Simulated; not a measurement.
# V: a trial structure relaxed, part 3 of 4

Aim: relax V from this start, grey arsenic (A7) type (R-3m, No. 166), and see where it ends.

DFT r2SCAN, scalar-relativistic, plane waves, PAW. Earlier steps stand in the parts before.

## Step 4: Coarse relaxation

Input file input.yaml:

```yaml
crystal:
  lattice:
    - [1.4158365421, 0.8174336087, 1.9556545655]
    - [-1.4158365421, 0.8174336087, 1.9556545655]
    - [0.0, -1.6348672174, 1.9556545655]
  atoms:
    - { symbol: V, position: [0.5, 0.5, 0.5] }
basis:
  ecutwfc: 500
kpoints:
  mp_grid: { grid: [9, 9, 9] }
hamiltonian:
  xc: r2scan
scf:
  occupations: { method: gaussian, width: 0.1 }
  lower_state_search: "off"
output:
  forces: true
  stress: true
  eigenvalues: true
relax:
  adjacent_minimum: "off"
  f_tol: 0.04
  max_steps: 70
  cell: { stress_tol: 0.4 }
```

Log:

```text
Warning: RAYON_NUM_THREADS=1 ignored (pool sized by the plan → 1); use --threads N
Engine: dft, x86_64-unknown-linux-gnu
Pseudopotentials: kind: paw
Pseudopotential: V, paw, valence charge 13, recommended cutoff 500 eV (meta_gga), V.paw
Functional definition: r2SCAN
  parameter k0 = 0.174
  parameter k1 = 0.065
  parameter a1 = 4.9479
  exchange = r2scan_x(k0 = k0, k1 = k1, a1 = a1)
  correlation = r2scan_c
Crystal: 1 atoms, lattice volume = 13.580 Å³
Basis set: ecut = 500 eV, 349 PW (Γ), exchange–correlation on 80×80×80 points (64 copies of the dense FFT grid, shifted against one another)
Bands: 11, of which v1, the nominal top of the filled ones, is band 7 counted from 1 (6 counted from 0)
Symmetry: 12 space group operations
Space group: R-3m (ITA 166), of the structure as read, at distance tolerance 2.4e-5 Å
k-points: 85 of 729
Non-local potential: V, projectors of the file, l = 0: 3, l = 1: 2, l = 2: 3, l = 3: 1
PAW form: soft (Blöchl's): semilocal exchange-correlation on the pseudo side does not see the compensation charge
PAW frozen core: V, regenerated for the run's functional (the file was generated under x = pbe(κ = 0.804, μ = 0.2195149727645171), c = pbe(β = 0.06672455060314922))
PAW one-centre angular grid: V, 590 points (default); XC on 160 Gauss nodes
Initial density: superposition of atomic densities (neutral atoms: chi_scale 0, normalization atom), corrected by the library's trained network
Initial wavefunctions: pseudopotential atomic-orbital guess
Functional: x = r2scan, c = r2scan; τ floored in thin density (d = 2e-4 eV/Å³)
SCF iter   1: F=-2916.815523 eV  HF=-2916.793381 eV  |F-HF|=2.21e-2  |Δ(HF+E_count)|=         —  Δρ=1.50e-2  dr2=1.50e-2  dr2_τ=2.54e-2  ethr=1.77e-3  ⟨swp⟩=4.4  Hψ=4755  notcnv=0
preconditioner: auto → none  [metal: Δε(μ)=0.020 eV  Ē_g=7.004 eV  σ=0.100 eV  W_gap=0.11  n_scr=0 (ndim 8)  ℏωp=22.5 eV  f_vac=0.000  D(μ)=1.94/eV (n_scr^D=26)]
SCF iter   2: F=-2916.825974 eV  HF=-2916.827211 eV  |F-HF|=1.24e-3  |Δ(HF+E_count)|=   3.38e-2  Δρ=8.33e-3  dr2=4.40e-3  dr2_τ=3.97e-4  ethr=1.16e-4  ⟨swp⟩=2.7  Hψ=2475  notcnv=0  defer=21
SCF iter   3: F=-2916.827636 eV  HF=-2916.827018 eV  |F-HF|=6.17e-4  |Δ(HF+E_count)|=   1.93e-4  Δρ=4.43e-3  dr2=5.05e-4  dr2_τ=1.22e-4  ethr=3.38e-5  ⟨swp⟩=2.5  Hψ=1459  notcnv=0  defer=21
SCF iter   4: F=-2916.827772 eV  HF=-2916.827771 eV  |F-HF|=1.15e-6  |Δ(HF+E_count)|=   7.52e-4  Δρ=4.48e-4  dr2=1.04e-5  dr2_τ=3.29e-6  ethr=3.88e-6  ⟨swp⟩=3.0  Hψ=1523  notcnv=0  defer=21
SCF iter   5: F=-2916.827774 eV  HF=-2916.827773 eV  |F-HF|=2.24e-7  |Δ(HF+E_count)|=   2.83e-6  Δρ=1.25e-4  dr2=1.15e-6  dr2_τ=6.99e-8  ethr=7.99e-8  ⟨swp⟩=2.1  Hψ=1245  notcnv=0  defer=21
SCF iter   6: F=-2916.827774 eV  HF=-2916.827774 eV  |F-HF|=1.55e-8  |Δ(HF+E_count)|=   5.10e-7  Δρ=2.69e-5  dr2=3.12e-8  dr2_τ=4.85e-9  ethr=7.69e-10  ⟨swp⟩=2.9  Hψ=3611  notcnv=0
SCF 1 converged in 6 iterations: F = -2916.827774 eV  dr2 = 3.12e-8
relax step   1: F+E_penalty+E_count = -2916.82777392 eV  Δ(F+E_penalty+E_count) = +0.000e0 eV  max|allowed force component| = 0.000e0 eV/Å  Δτ_max = 0.0000 Å  P = +0.376 GPa  Ω = 13.580 Å³  (6 SCF iters, dr2 threshold 1.00e-7 eV, accepted)
Crystal: 1 atoms, lattice volume = 13.704 Å³
Initial density: handed on by an earlier stage of this run
Initial wavefunctions: those handed on with the density
iter 1 solved again at ethr=7.53e-6 eV; its pass at ethr=3.10e-3 eV (dr2=9.79e-4 eV) is discarded
SCF iter   1: F=-2916.830757 eV  HF=-2916.826357 eV  |F-HF|=4.40e-3  |Δ(HF+E_count)|=         —  Δρ=3.51e-3  dr2=1.10e-3  dr2_τ=5.16e-3  ethr=7.53e-6  ⟨swp⟩=1.0  Hψ=6192  notcnv=0
preconditioner: auto → none  [metal: Δε(μ)=0.053 eV  Ē_g=6.892 eV  σ=0.100 eV  W_gap=0.29  n_scr=0 (ndim 8)  ℏωp=22.4 eV  f_vac=0.000  D(μ)=1.31/eV (n_scr^D=14)]
SCF iter   2: F=-2916.831533 eV  HF=-2916.831582 eV  |F-HF|=4.93e-5  |Δ(HF+E_count)|=   5.22e-3  Δρ=1.67e-3  dr2=1.61e-4  dr2_τ=2.84e-5  ethr=7.53e-6  ⟨swp⟩=2.0  Hψ=1482  notcnv=0
SCF iter   3: F=-2916.831609 eV  HF=-2916.831579 eV  |F-HF|=3.00e-5  |Δ(HF+E_count)|=   3.13e-6  Δρ=8.77e-4  dr2=2.75e-5  dr2_τ=3.18e-6  ethr=1.24e-6  ⟨swp⟩=2.8  Hψ=1443  notcnv=0
SCF iter   4: F=-2916.831613 eV  HF=-2916.831614 eV  |F-HF|=6.90e-7  |Δ(HF+E_count)|=   3.53e-5  Δρ=3.13e-4  dr2=4.85e-6  dr2_τ=7.77e-7  ethr=2.12e-7  ⟨swp⟩=2.8  Hψ=1423  notcnv=0
SCF iter   5: F=-2916.831615 eV  HF=-2916.831615 eV  |F-HF|=1.51e-7  |Δ(HF+E_count)|=   1.29e-6  Δρ=8.00e-5  dr2=5.24e-7  dr2_τ=2.32e-8  ethr=3.73e-8  ⟨swp⟩=3.0  Hψ=1496  notcnv=0
SCF iter   6: F=-2916.831615 eV  HF=-2916.831615 eV  |F-HF|=1.66e-9  |Δ(HF+E_count)|=   6.62e-8  Δρ=1.41e-5  dr2=1.92e-8  dr2_τ=7.35e-10  ethr=7.69e-10  ⟨swp⟩=5.0  Hψ=4017  notcnv=0
SCF 2 converged in 6 iterations: F = -2916.831615 eV  dr2 = 1.92e-8
relax step   2: F+E_penalty+E_count = -2916.83161535 eV  Δ(F+E_penalty+E_count) = -3.841e-3 eV  max|allowed force component| = 0.000e0 eV/Å  Δτ_max = 0.0000 Å  P = -1.273 GPa  Ω = 13.704 Å³  energy of the carried Pulay correction = -5.988e-5 eV  (6 SCF iters, dr2 threshold 1.00e-7 eV, accepted)
Crystal: 1 atoms, lattice volume = 13.635 Å³
iter 1 solved again at ethr=9.82e-7 eV; its pass at ethr=3.10e-3 eV (dr2=1.28e-4 eV) is discarded
SCF iter   1: F=-2916.832158 eV  HF=-2916.830666 eV  |F-HF|=1.49e-3  |Δ(HF+E_count)|=         —  Δρ=1.32e-3  dr2=1.44e-4  dr2_τ=1.51e-3  ethr=9.82e-7  ⟨swp⟩=1.3  Hψ=6216  notcnv=0
preconditioner: auto → none  [metal: Δε(μ)=0.035 eV  Ē_g=6.944 eV  σ=0.100 eV  W_gap=0.20  n_scr=0 (ndim 8)  ℏωp=22.5 eV  f_vac=0.000  D(μ)=1.26/eV (n_scr^D=14)]
SCF iter   2: F=-2916.832318 eV  HF=-2916.832303 eV  |F-HF|=1.47e-5  |Δ(HF+E_count)|=   1.64e-3  Δρ=5.47e-4  dr2=1.37e-5  dr2_τ=4.24e-6  ethr=9.82e-7  ⟨swp⟩=2.0  Hψ=1485  notcnv=0
SCF iter   3: F=-2916.832321 eV  HF=-2916.832315 eV  |F-HF|=6.01e-6  |Δ(HF+E_count)|=   1.14e-5  Δρ=3.18e-4  dr2=3.77e-6  dr2_τ=3.83e-7  ethr=1.05e-7  ⟨swp⟩=1.3  Hψ=1009  notcnv=0
SCF iter   4: F=-2916.832322 eV  HF=-2916.832322 eV  |F-HF|=1.37e-7  |Δ(HF+E_count)|=   7.18e-6  Δρ=4.92e-5  dr2=2.44e-7  dr2_τ=1.77e-8  ethr=2.90e-8  ⟨swp⟩=2.0  Hψ=1479  notcnv=0
SCF iter   5: F=-2916.832322 eV  HF=-2916.832322 eV  |F-HF|=6.07e-8  |Δ(HF+E_count)|=   3.04e-8  Δρ=3.48e-5  dr2=1.19e-7  dr2_τ=4.78e-9  ethr=7.69e-10  ⟨swp⟩=5.0  Hψ=4056  notcnv=0
SCF iter   6: F=-2916.832322 eV  HF=-2916.832322 eV  |F-HF|=8.56e-10  |Δ(HF+E_count)|=   1.75e-8  Δρ=9.89e-6  dr2=1.01e-8  dr2_τ=3.68e-10  ethr=7.69e-10  ⟨swp⟩=4.9  Hψ=3906  notcnv=0
SCF 3 converged in 6 iterations: F = -2916.832322 eV  dr2 = 1.01e-8
relax step   3: F+E_penalty+E_count = -2916.83232200 eV  Δ(F+E_penalty+E_count) = -7.067e-4 eV  max|allowed force component| = 0.000e0 eV/Å  Δτ_max = 0.0000 Å  P = -0.357 GPa  Ω = 13.635 Å³  energy of the carried Pulay correction = -3.953e-5 eV  (6 SCF iters, dr2 threshold 1.00e-7 eV, accepted)
Crystal: 1 atoms, lattice volume = 13.604 Å³
iter 1 solved again at ethr=1.27e-7 eV; its pass at ethr=3.10e-3 eV (dr2=1.65e-5 eV) is discarded
SCF iter   1: F=-2916.832415 eV  HF=-2916.832239 eV  |F-HF|=1.75e-4  |Δ(HF+E_count)|=         —  Δρ=4.37e-4  dr2=1.63e-5  dr2_τ=1.64e-4  ethr=1.27e-7  ⟨swp⟩=2.0  Hψ=6111  notcnv=0
preconditioner: auto → none  [metal: Δε(μ)=0.031 eV  Ē_g=6.957 eV  σ=0.100 eV  W_gap=0.17  n_scr=0 (ndim 8)  ℏωp=22.5 eV  f_vac=0.000  D(μ)=1.29/eV (n_scr^D=14)]
SCF iter   2: F=-2916.832433 eV  HF=-2916.832434 eV  |F-HF|=9.63e-7  |Δ(HF+E_count)|=   1.95e-4  Δρ=2.40e-4  dr2=3.77e-6  dr2_τ=5.76e-7  ethr=1.26e-7  ⟨swp⟩=2.0  Hψ=1486  notcnv=0
SCF iter   3: F=-2916.832435 eV  HF=-2916.832434 eV  |F-HF|=7.58e-7  |Δ(HF+E_count)|=   1.90e-7  Δρ=1.25e-4  dr2=6.73e-7  dr2_τ=9.41e-8  ethr=2.90e-8  ⟨swp⟩=2.5  Hψ=1265  notcnv=0
SCF iter   4: F=-2916.832435 eV  HF=-2916.832435 eV  |F-HF|=5.47e-8  |Δ(HF+E_count)|=   8.85e-7  Δρ=4.46e-5  dr2=1.21e-7  dr2_τ=1.85e-8  ethr=5.18e-9  ⟨swp⟩=3.0  Hψ=1493  notcnv=0
SCF iter   5: F=-2916.832435 eV  HF=-2916.832435 eV  |F-HF|=5.55e-9  |Δ(HF+E_count)|=  3.15e-10  Δρ=1.64e-5  dr2=2.29e-8  dr2_τ=8.67e-10  ethr=7.69e-10  ⟨swp⟩=5.0  Hψ=4030  notcnv=0
SCF 4 converged in 5 iterations: F = -2916.832435 eV  dr2 = 2.29e-8
relax step   4: F+E_penalty+E_count = -2916.83243478 eV  Δ(F+E_penalty+E_count) = -1.128e-4 eV  max|allowed force component| = 0.000e0 eV/Å  Δτ_max = 0.0000 Å  P = +0.015 GPa  Ω = 13.604 Å³  energy of the carried Pulay correction = -2.593e-5 eV  (5 SCF iters, dr2 threshold 1.00e-7 eV, accepted)
Initial wavefunctions: pseudopotential atomic-orbital guess (no wavefunctions were taken with the density)
iter 1 solved again at ethr=8.69e-10 eV; its pass at ethr=3.10e-3 eV (dr2=1.13e-7 eV) is discarded
SCF iter   1: F=-2916.832471 eV  HF=-2916.832469 eV  |F-HF|=1.40e-6  |Δ(HF+E_count)|=         —  Δρ=6.56e-5  dr2=4.03e-8  dr2_τ=1.93e-7  ethr=8.69e-10  ⟨swp⟩=3.1  Hψ=7534  notcnv=0
preconditioner: auto → none  [metal: Δε(μ)=0.033 eV  Ē_g=6.955 eV  σ=0.100 eV  W_gap=0.18  n_scr=0 (ndim 8)  ℏωp=22.5 eV  f_vac=0.000  D(μ)=1.29/eV (n_scr^D=14)]
SCF iter   2: F=-2916.832471 eV  HF=-2916.832470 eV  |F-HF|=3.59e-7  |Δ(HF+E_count)|=   1.05e-6  Δρ=3.17e-5  dr2=7.78e-9  dr2_τ=3.81e-8  ethr=3.10e-10  ⟨swp⟩=2.8  Hψ=1463  notcnv=0
SCF iter   3: F=-2916.832471 eV  HF=-2916.832471 eV  |F-HF|=1.33e-8  |Δ(HF+E_count)|=   3.46e-7  Δρ=7.70e-6  dr2=2.17e-9  dr2_τ=1.77e-9  ethr=5.98e-11  ⟨swp⟩=2.5  Hψ=1323  notcnv=0
SCF iter   4: F=-2916.832471 eV  HF=-2916.832471 eV  |F-HF|=2.94e-9  |Δ(HF+E_count)|=   1.16e-8  Δρ=2.91e-6  dr2=6.73e-11  dr2_τ=3.20e-10  ethr=4.92e-12  ⟨swp⟩=4.0  Hψ=2589  notcnv=0
SCF 5 converged in 4 iterations: F = -2916.832471 eV  dr2 = 6.73e-11
relax step   5: F+E_penalty+E_count = -2916.83247057 eV  Δ(F+E_penalty+E_count) = -3.578e-5 eV  max|allowed force component| = 0.000e0 eV/Å  Δτ_max = 0.0000 Å  P = +0.019 GPa  Ω = 13.604 Å³  stress off target by 3.49e-2 GPa  SCF on the basis re-selected at this cell (its energy is not comparable with the rows above)  (4 SCF iters)
basis re-selected at this cell: Δ(F+E_penalty+E_count) = -3.578e-5 eV, ΔP = +0.004 GPa vs the last step (what re-selecting the basis moved, of the pressure what is left beyond the Pulay correction that the steps carried, after the strain that the cell walked since its last selection, with what the two solves' SCF thresholds leave and, on support functions, any second-order correction that the steps lacked; it is no measure of the basis error at this ecutwfc). This SCF's stress stands 3.49e-2 GPa from its target on what of the cell is left free (relax.cell.stress_tol is 4.00e-1 GPa) and its largest allowed force component is 0.00e0 eV/Å (relax.f_tol is 4.00e-2 eV/Å): within both
SCF converged after 4 iterations
Free energy (F): -2916.832471 eV
Harris-Foulkes:  -2916.832471 eV  (|F-HF|=2.94e-9)
Internal energy: -2916.826038 eV  (E = F + TS)
E sigma→0 (E₀):  -2916.829254 eV
Entropy (-TS):   -0.006433 eV (-6.433 meV/atom)
Fermi energy:    16.442090 eV
--- Per-component energies (eV) ---
  E_band       = -161.039414
  E_kinetic    = 336.946568
  E_local      = -912.419683  (includes V_loc(G=0)·N_el)
  E_nonlocal   = -44.841142
  E_hartree    = 418.399508
  E_xc         = -126.610013
  E_vxc        = -184.434733  (∫ρ·V_xc dr)
  E_paw        = -1121.820566  (= ΣΔE_a)
  E_vpaw       = -205.505729  (= ΣTr[D̂ρ^β])
  E_aug_tail   = 0.000177  (compensation charges beyond the density's cutoff)
  E_vtau       = 12.416262  (kinetic-family band-sum trace: ∫τ·v_τ [+ j·A + Jᵃ·Aᵃ] dr)
  E_ewald      = -1466.215105
  E_core_change = -0.265781  (= ΣΔE_core)
  E_smearing   = -0.006433  (= −TS)
  E_closure    = -0.000000  (closes the sum)
  Σ components = -2916.832471   (vs F -2916.832471, Δ=0.00e0)
--- Forces (eV/Å), atoms counted from 1 ---
  atom   1  V     -0.00000000     0.00000000     0.00000000
  max |Σ_I F_I| component: 2.52e-29 eV/Å
--- Stress (GPa, compression-positive) ---
        0.034939       0.000000      -0.000000
        0.000000       0.034939      -0.000000
       -0.000000      -0.000000      -0.014327
  P = ⅓ Tr σ = 0.0185 GPa (0.185 kbar)
--- Band table (eV; the first three rows and the last of 85) ---
  k-point 0: bands = ["-49.9261", "-22.1348", "-22.1348", "-21.8404", "9.2950", "15.7500", "15.7500", "18.6199", "19.2861", "19.2861", "34.7254"]
  k-point 1: bands = ["-49.9061", "-22.2246", "-22.1358", "-21.8768", "9.7397", "15.7552", "15.8198", "18.6234", "19.1719", "19.2302", "34.5641"]
  k-point 2: bands = ["-49.8552", "-22.4886", "-22.1385", "-21.9269", "10.9295", "15.6996", "15.9183", "18.6788", "19.0233", "19.2702", "31.8847"]
  k-point 84: bands = ["-49.5843", "-23.0411", "-22.4626", "-22.4294", "13.4295", "15.9245", "16.4920", "18.6915", "20.3670", "22.1759", "28.7899"]
--- Relaxed structure (4 steps of the walk, 4 accepted, 1 SCFs on fresh bases) ---
  F+E_penalty+E_count = -2916.83247057 eV   max|allowed force component| = 0.000e0 eV/Å   (the final SCF, on the basis selected at the relaxed cell)
  cell:  # Å, volume = 13.6044 Å³
    - [1.430400668141475, 0.825842210800501, 1.9194399447961026]
    - [-1.430400668141475, 0.825842210800501, 1.9194399447961026]
    - [-1.1914624460595639e-18, -1.651684421601002, 1.9194399447961026]
  atoms:
    - { symbol: V, position: [0.5, 0.5, 0.5] }
```

Run time: 5.6 s. Hardware: 1 thread of an x86-64 CPU, shared host; peak memory 0.39 GiB.

Step by step:

| step | energy from step 1 (eV/cell) | largest force component (eV/Å) | pressure (GPa) | volume (Å³) |
| --- | --- | --- | --- | --- |
| 1 | 0.0000 | 0.0000 | 0.38 | 13.58 |
| 2 | -0.0038 | 0.0000 | -1.27 | 13.70 |
| 3 | -0.0045 | 0.0000 | -0.36 | 13.63 |
| 4 | -0.0047 | 0.0000 | 0.01 | 13.60 |
| 5 | -0.0047 | 0.0000 | 0.02 | 13.60 |

Step 1 is the start. Step 5 repeats the geometry before it on a plane-wave basis chosen anew for that cell, so its energy need not be comparable with the rows above.

Lengths and angles in the start's conventional setting:

|  | before | after | change |
| --- | --- | --- | --- |
| a (Å) | 2.832 | 2.861 | +1.0 % |
| b (Å) | 2.832 | 2.861 | +1.0 % |
| c (Å) | 5.867 | 5.758 | -1.9 % |
| volume (Å³/atom) | 13.58 | 13.60 | +0.2 % |
| shortest distance (Å) | 2.549 | 2.532 | -0.7 % |
| space group (0.01 Å) | R-3m | R-3m | same |

Forces and stress were held to the start's 12 operations: a distortion of lower symmetry was not tested.

[end of part 3 of 4]
